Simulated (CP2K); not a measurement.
# C2H3AlFN (SMILES [CH3][Al]([F])[C]#N): a first try and a second

Aim: the energy of C2H3AlFN at PM3.

The calculation is run with CP2K 2026.2.

4 further runs of the same task are left out: 4 set aside as unsound or not needed.

### Step 1. Starting point

C2H3AlFN: 8 atoms, total charge 0, spin state singlet. As SMILES, `[CH3][Al]([F])[C]#N`. Geometry: relaxed at PBE0-D4/def2-TZVP.

Bond lengths: C1–Al2 1.922 Å, Al2–F3 1.642 Å, Al2–C4 1.932 Å, C4–N5 1.154 Å, C1–H6 1.094 Å, C1–H7 1.094 Å, C1–H8 1.092 Å. Angles: C1–Al2–F3 122.9°, C1–Al2–C4 123.0°, F3–Al2–C4 114.1°, Al2–C4–N5 177.1°, Al2–C1–H6 110.8°, Al2–C1–H7 110.8°, Al2–C1–H8 111.7°, H6–C1–H7 106.8°, H6–C1–H8 108.2°, H7–C1–H8 108.2°.

### Step 2. The input as first written

File qs.inp:

```
&GLOBAL
   PROJECT_NAME qs
   RUN_TYPE ENERGY
   PRINT_LEVEL MEDIUM
&END GLOBAL
&FORCE_EVAL
   METHOD QUICKSTEP
   &DFT
      CHARGE 0
      MULTIPLICITY 1
      ! Quickstep
      &QS
         METHOD PM3
         EPS_DEFAULT 1.0E-10
         &SE
            &COULOMB
               CUTOFF [angstrom] 50
               RC_RANGE [angstrom] 0
            &END COULOMB
            &EXCHANGE
               CUTOFF [angstrom] 50
               RC_RANGE [angstrom] 0
            &END EXCHANGE
         &END SE
      &END QS
      ! no periodic images
      &POISSON
         PERIODIC NONE
         POISSON_SOLVER ANALYTIC
      &END POISSON
      ! self-consistent field
      &SCF
         SCF_GUESS ATOMIC
         EPS_SCF 1.0E-07
         MAX_SCF 30
         &OT ON
            MINIMIZER DIIS
            PRECONDITIONER FULL_ALL
         &END OT
         &OUTER_SCF
            EPS_SCF 1.0E-07
            MAX_SCF 10
         &END OUTER_SCF
      &PRINT
         &MOMENTS
            PERIODIC F
            REFERENCE COM
            MAX_MOMENT 1
         &END MOMENTS
         &MO_CUBES
            NLUMO 1
            NHOMO -1
            WRITE_CUBE F
         &END MO_CUBES
         &HIRSHFELD OFF
         &END HIRSHFELD
      &END PRINT
   &END DFT
   &SUBSYS
      &CELL
         ABC [angstrom] 14 14.4 13.6
         PERIODIC NONE
      &END CELL
      &COORD
         UNIT bohr
         C     -1.5045999    -1.4743643     1.2959742
         Al     1.3864921     0.0419519    -0.2968760
         F      4.2507499    -1.1253319    -0.0570697
         C      1.1790001     3.0726947    -2.3211506
         N      0.9448631     4.8847531    -3.5099773
         H     -1.7801220    -3.4113336     0.6285229
         H     -1.2457075    -1.5788662     3.3440594
         H     -3.2306758    -0.4091257     0.9165172
      &END COORD
      &TOPOLOGY
         &CENTER_COORDINATES
         &END CENTER_COORDINATES
      &END TOPOLOGY
   &END SUBSYS
&END FORCE_EVAL
```

Started as:

```console
$ OMP_NUM_THREADS=1 cp2k.psmp qs.inp > qs.out
```

The program printed:

```text
Possible matches for unknown subsection

 MOMENTS

   subsection MOMENTS in section %__ROOT__%FORCE_EVAL%DFT%ENERGY_CORRECTION%PRINT score:  110
   subsection MOMENTS in section %__ROOT__%FORCE_EVAL%DFT%REAL_TIME_PROPAGATION%PRINT score:  110
   subsection MOMENTS in section %__ROOT__%FORCE_EVAL%DFT%PRINT score:  110
   subsection MOMENTS_FT in section %__ROOT__%FORCE_EVAL%DFT%REAL_TIME_PROPAGATION%PRINT score:  107
   enum SILENT in section %__ROOT__%GLOBAL%PRINT for keyword _SECTION_PARAMETERS_ score:  106

 *******************************************************************************
 *   ___                                                                       *
 *  /   \                                                                      *
 * [ABORT]                                                                     *
 *  \___/               unknown subsection MOMENTS of section PRINT            *
 *    |                                                                        *
 *  O/|                                                                        *
 * /| |                                                                        *
 * / \                                               input/input_parsing.F:192 *
 *******************************************************************************

 ===== Routine Calling Stack =====

            6 section_vals_parse
            5 section_vals_parse
            4 section_vals_parse
            3 section_vals_parse
            2 section_vals_parse
            1 read_input

Program received signal SIGABRT: Process abort signal.

Backtrace for this error:
#0  0x415549f1f957 in ???
#1  0x41556a7d4cac in __pthread_kill_implementation
#2  0x41556a77bfb7 in raise
#3  0x41556a765d37 in abort
#4  0x41554a5f2d83 in ???
#5  0x41554a5f4297 in ???
#6  0x41554a763e77 in ???
#7  0x41554a7638f7 in ???
#8  0x41554a7638f7 in ???
#9  0x41554a7638f7 in ???
#10  0x41554a7638f7 in ???
#11  0x41554a039807 in ???
#12  0x41554a8a4e8b in ???
#13  0x41554a8a9d0b in ???
#14  0x415549fc0db3 in ???
#15  0x415549fbef13 in ???
#16  0x41556a766573 in __libc_start_call_main
#17  0x41556a766657 in __libc_start_main_impl
#18  0x415549fbf06f in ???
#19  0xffffffffffffffff in ???
```

Run time: 0.3 s. Hardware: 1 thread of Arm Neoverse V1, shared host.

### Step 3. Reading the log

The input was rejected.

The log says `\___/               unknown subsection MOMENTS of section PRINT`. The fault: a section of the input isn't closed.

### Step 4. Second attempt

File qs.inp:

```
&GLOBAL
  PROJECT qs
  RUN_TYPE ENERGY
  PRINT_LEVEL MEDIUM
&END GLOBAL
&FORCE_EVAL
  METHOD Quickstep
  &DFT
    &QS
      METHOD PM3
      EPS_DEFAULT 1.0E-10
      &SE
        &COULOMB
          CUTOFF [angstrom] 50
          RC_RANGE [angstrom] 0
        &END COULOMB
        &EXCHANGE
          CUTOFF [angstrom] 50
          RC_RANGE [angstrom] 0
        &END EXCHANGE
      &END SE
    &END QS
    &POISSON
      PERIODIC NONE
      POISSON_SOLVER ANALYTIC
    &END POISSON
    &SCF
      SCF_GUESS ATOMIC
      EPS_SCF 1.0E-07
      MAX_SCF 30
      &OT
        MINIMIZER DIIS
        PRECONDITIONER FULL_ALL
      &END OT
      &OUTER_SCF
        EPS_SCF 1.0E-07
        MAX_SCF 10
      &END OUTER_SCF
    &END SCF
    &PRINT
      &MOMENTS
        PERIODIC F
        REFERENCE COM
        MAX_MOMENT 1
      &END MOMENTS
      &MO_CUBES
        NLUMO 1
        NHOMO -1
        WRITE_CUBE F
      &END MO_CUBES
      &HIRSHFELD OFF
      &END HIRSHFELD
    &END PRINT
  &END DFT
  &SUBSYS
    &CELL
      ABC 14 14.4 13.6
      PERIODIC NONE
    &END CELL
    &COORD
      UNIT bohr
      C     -1.5045999    -1.4743643     1.2959742
      Al     1.3864921     0.0419519    -0.2968760
      F      4.2507499    -1.1253319    -0.0570697
      C      1.1790001     3.0726947    -2.3211506
      N      0.9448631     4.8847531    -3.5099773
      H     -1.7801220    -3.4113336     0.6285229
      H     -1.2457075    -1.5788662     3.3440594
      H     -3.2306758    -0.4091257     0.9165172
    &END COORD
    &TOPOLOGY
      &CENTER_COORDINATES
      &END CENTER_COORDINATES
    &END TOPOLOGY
  &END SUBSYS
&END FORCE_EVAL
```

Started as:

```console
$ OMP_NUM_THREADS=1 cp2k.psmp -i qs.inp -o qs.out
```

The program printed:

```text
CP2K| version string:                                       CP2K version 2026.2
[...]
 GLOBAL| Method name                                                        CP2K
[...]
 GLOBAL| Run type                                                         ENERGY
[...]
                             - Atoms:                                          8
[...]
                             - Spherical basis functions:                     23
[...]
 Number of electrons:                                                         26
[...]
     1 OT DIIS     0.15E+00    0.0     0.32332172       -29.9565942297 -3.00E+01
[...]
    10 OT DIIS     0.15E+00    0.0     0.00000005       -34.4336748450 -8.03E-13
  *** SCF run converged in    10 steps ***
  Core-core repulsion energy [eV]:                           1337.87277084556422
  Core Hamiltonian energy [eV]:                             -1540.19557342023745
  Two-electron integral energy [eV]:                        -1469.33028244707521
  Electronic energy [eV]:                                   -2274.86071464377483
  Total energy [eV]:                                         -936.98794379821095
  Atomic reference energy [eV]:                               934.44085964077226
  Heat of formation [kcal/mol]:                               -58.73716069822252
[...]
 SE_DIPOLE| Moment [Debye]          1.06201331       2.81815731      -2.12469516
 SE_DIPOLE| Derivative [a.u.]       0.00000000       0.00000000       0.00000000
 *** WARNING in qs_scf_post_se.F:140 :: Printing of MO cube files not ***
 *** implemented for Semi-Empirical method.                           ***
 ENERGY| Total FORCE_EVAL ( QS ) energy [hartree]            -34.433674844965800
[...]
```

It took 0.56 s on 1 thread of Arm Neoverse V1, shared host.

### Step 5. Summary of results

Level: PM3.

| quantity | value |
| --- | --- |
| total energy | -34.43367 Eh |
| dipole moment | 3.69 D |
| heat of formation | -58.7 kcal/mol |
